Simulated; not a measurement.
# CaAu3: the cost of one run

Computed with an electronic-structure code (DFT PBE, scalar-relativistic, plane waves, PAW, unless a step's input says otherwise).

1 further run of the same task is left out (it didn't finish).

## Step 1: The system as given

The structure is hexagonal, space group P6/mmm (No. 191). Conventional cell: a = 4.491 Å, b = 4.491 Å, c = 4.740 Å, α = 90.00°, β = 90.00°, γ = 120.00°. Around Ca (site symmetry 6/mmm) lie 8 Au at 2.37 to 2.59 Å. Au (site symmetry 6/mmm) has 2 Ca at 2.37 Å as nearest neighbours. Au (site symmetry -6m2) is surrounded by 3 Ca at 2.59 Å and 3 Au at 2.59 Å.

Structure file:

```cif
data_structure
_symmetry_space_group_name_H-M 'P6/mmm'
_symmetry_Int_Tables_number 191
_cell_length_a 4.4909
_cell_length_b 4.4909
_cell_length_c 4.7397
_cell_angle_alpha 90.000
_cell_angle_beta 90.000
_cell_angle_gamma 120.000
_cell_volume 82.78
loop_
_atom_site_label
_atom_site_type_symbol
_atom_site_symmetry_multiplicity
_atom_site_Wyckoff_symbol
_atom_site_fract_x
_atom_site_fract_y
_atom_site_fract_z
_atom_site_occupancy
Ca1 Ca 1 a 0.00000 0.00000 0.00000 1
Au1 Au 1 b 0.00000 0.00000 0.50000 1
Au2 Au 2 c 0.33333 0.66667 0.00000 1
```

(A quick probe on a coarse mesh, which set the mesh and smearing, is not shown.)

## Step 3: A loose first relaxation

Input file input.yaml:

```yaml
crystal:
  lattice:
    - [4.4909074033, 0.0, 0.0]
    - [-2.2454537016, 3.8892398974, 0.0]
    - [0.0, 0.0, 4.7396867379]
  atoms:
    - { symbol: Ca, position: [0.0, 0.0, 0.0] }
    - { symbol: Au, position: [0.0, 0.0, 0.5] }
    - { symbol: Au, position: [0.3333333333, 0.6666666667, 0.0] }
    - { symbol: Au, position: [0.6666666667, 0.3333333333, 0.0] }
basis:
  ecutwfc: 420
kpoints:
  mp_grid: { grid: [6, 6, 4] }
hamiltonian:
  xc: pbe
scf:
  occupations: { method: gaussian, width: 0.1 }
  lower_state_search: "off"
output:
  forces: true
  stress: true
  eigenvalues: true
relax:
  adjacent_minimum: "off"
  f_tol: 0.04
  max_steps: 70
  cell: { stress_tol: 0.4 }
```

Started as:

```bash
$ dft run input.yaml --threads 1 --pin off --max-ram 2560MiB --backend cpu --events-out ev --progress --plain --runs-dir out
```

What time and memory should one allow on 1 thread of Intel Xeon 6975P-C (Granite Rapids), shared host?

About 24 s, with a peak of 0.47 GiB.
